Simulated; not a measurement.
**NaHg3 on several prototypes: ranking of structure types by relaxed energy, by script**

Program: an electronic-structure code through its Python package. Level of theory: DFT PBEsol, plane waves, PAW. These are calculated values, not measurements.

## (1) Starting point

NaHg3 Fm-3m: The structure is cubic, space group Fm-3m (No. 225). The conventional cell has a = 7.320 Å, b = 7.320 Å, c = 7.320 Å, α = 90.00°, β = 90.00°, γ = 90.00°. Na (site symmetry m-3m) has 8 Hg at 3.17 Å as nearest neighbours. Hg (site symmetry m-3m) has 8 Hg at 3.17 Å as nearest neighbours. Hg (site symmetry -43m) is surrounded by 4 Na at 3.17 Å and 4 Hg at 3.17 Å.

NaHg3 Pm-3m: It takes space group Pm-3m (No. 221, cubic). The conventional cell has a = 5.030 Å, b = 5.030 Å, c = 5.030 Å, α = 90.00°, β = 90.00°, γ = 90.00°. Na (site symmetry m-3m) is surrounded by 6 Hg at 2.52 Å. Hg (site symmetry 4/mmm) has 2 Na at 2.52 Å as nearest neighbours.

No structure file is read: the coordinates are typed or built in the script.

## (2) The script

Input file nahg3_prototypes.py:

```python
"""Relaxed energies of NaHg3 in several structure types."""

import dft as az
import numpy as np
import pandas as pd

XC = "pbesol"
SCF_TOL = 1e-07
CUTOFF_EV = 520
KSPACING = 0.33
OCCUPATIONS = "fermi_dirac"
SIGMA = 0.1


def reo3(first, second, a):
    return (
        az.Lattice.cubic(a)
        .space_group(221)
        .atom(first, [0, 0, 0])
        .atom(second, [0.5, 0, 0])
    )


def fe3al(a_site, b_site, a):
    return (
        az.Lattice.fcc(a)
        .space_group(225)
        .atom(a_site, [0, 0, 0])
        .atom(b_site, [0.5, 0.5, 0.5])
        .atom(b_site, [0.25, 0.25, 0.25])
        .primitive()
    )


def cu3au(A, B, a):
    return (
        az.Lattice.cubic(a)
        .space_group(221)
        .atom(A, [0, 0, 0])
        .atom(B, [0, 0.5, 0.5])
    )


def solve(name, crystal):
    calc = (
        crystal.calculation()
        .functional(XC)
        .scf(tolerance=SCF_TOL)
        .basis(CUTOFF_EV)
        .kpoints(spacing=KSPACING)
        .occupations(OCCUPATIONS, width=SIGMA)
        .stress()
        .band_table()
    )
    calc = calc.relax(force_tolerance=0.03, max_steps=40, cell=True)
    return calc.run(threads=1)

def relaxed_twice(name, crystal):
    # the second pass draws mesh and plane waves anew for the relaxed cell
    first = solve(name, crystal)
    again = az.Crystal(lattice=az.Lattice.of(first.lattice.cell_ang))
    for site in first.report["lattice"]["sites"]:
        again = again.atom(site["symbol"], site["position_frac"])
    return solve(name, again)


def pressure_gpa(outcome):
    return float(np.trace(outcome.report["stress_gpa"]) / 3)


def volume_per_atom(outcome):
    return abs(np.linalg.det(outcome.lattice.cell_ang)) / len(outcome.lattice.sites)


def main() -> None:
    # a is a first guess in angstrom
    phases = {}
    phases["ReO3"] = reo3("Na", "Hg", 5.03)
    phases["Fe3Al"] = fe3al("Na", "Hg", 7.32)
    phases["Cu3Au"] = cu3au("Na", "Hg", 4.61)

    done = {}
    for name, crystal in phases.items():
        try:
            done[name] = relaxed_twice(name, crystal)
        except az.NonConvergedError as error:
            print(name, "did not converge:", str(error)[:120])

    energy = {name: o.report["energy_sigma0_ev"] / len(o.lattice.sites) for name, o in done.items()}
    lowest = min(energy.values())
    rows = [(name, len(o.lattice.sites), 1000 * (energy[name] - lowest), pressure_gpa(o), volume_per_atom(o)) for name, o in done.items()]
    rows.sort(key=lambda row: row[2])
    print(pd.DataFrame(rows, columns=["phase", "atoms", "dE (meV/atom)", "P (GPa)", "V (A^3/atom)"]).round(4).to_string(index=False))
    print("order:", " < ".join(row[0] for row in rows))


if __name__ == "__main__":
    main()
```

## (3) Launch

Run with:

```sh
python nahg3_prototypes.py
```

What time and memory should one allow on 1 thread of Arm Neoverse V2, shared host?

About 73 s, with a peak of 0.61 GiB.
